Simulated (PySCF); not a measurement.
# C6H8O3: the cost of one run

Computed with PySCF 2.14.0 and routines of our own; the level stands in each step. Atoms count from 0.

## Step 1: The starting structure

17 atoms, charge 0, multiplicity 1; geometry from: GFN2-xTB.

## Step 2: Vibronic structure: TDDFT BHandHLYP/def2-SVP

What the job is given:

```
{"job": {"kind": "vib", "xc": "BHandHLYP", "basis": "def2-SVP", "tda": false}, "charge": 0, "multiplicity": 1}
C     -2.899255     0.559098     0.007382
C     -1.623557    -0.192855    -0.330554
O     -0.531199     0.512802     0.237844
C      0.688517    -0.011177     0.038039
C      1.082285    -1.107179    -0.617406
O      2.459536    -1.273566    -0.571786
C      3.012296    -0.265349     0.131161
O      4.188199    -0.164099     0.323706
C      1.901164     0.663446     0.602758
H     -3.018396     0.623583     1.085185
H     -2.857591     1.566198    -0.397685
H     -3.753155     0.039104    -0.416059
H     -1.652216    -1.211247     0.078450
H     -1.487460    -0.261482    -1.417721
H      0.552154    -1.864504    -1.158140
H      2.046959     1.672666     0.216166
H      1.884721     0.726591     1.691378
```

With the program's defaults for keys left out, this is: TDDFT BHandHLYP/def2-SVP vertical-gradient vibronic structure (displaced harmonic oscillators, Condon), gas phase.

The run is started by

```
OMP_NUM_THREADS=1 python excited_run.py task.json out
```

One launch serves the whole session: the jobs run in the order shown.

Q: Estimate the wall time and peak memory of this first job on 1 thread of Arm Neoverse V2, shared host.

About 56 s, with a peak of 0.89 GiB.
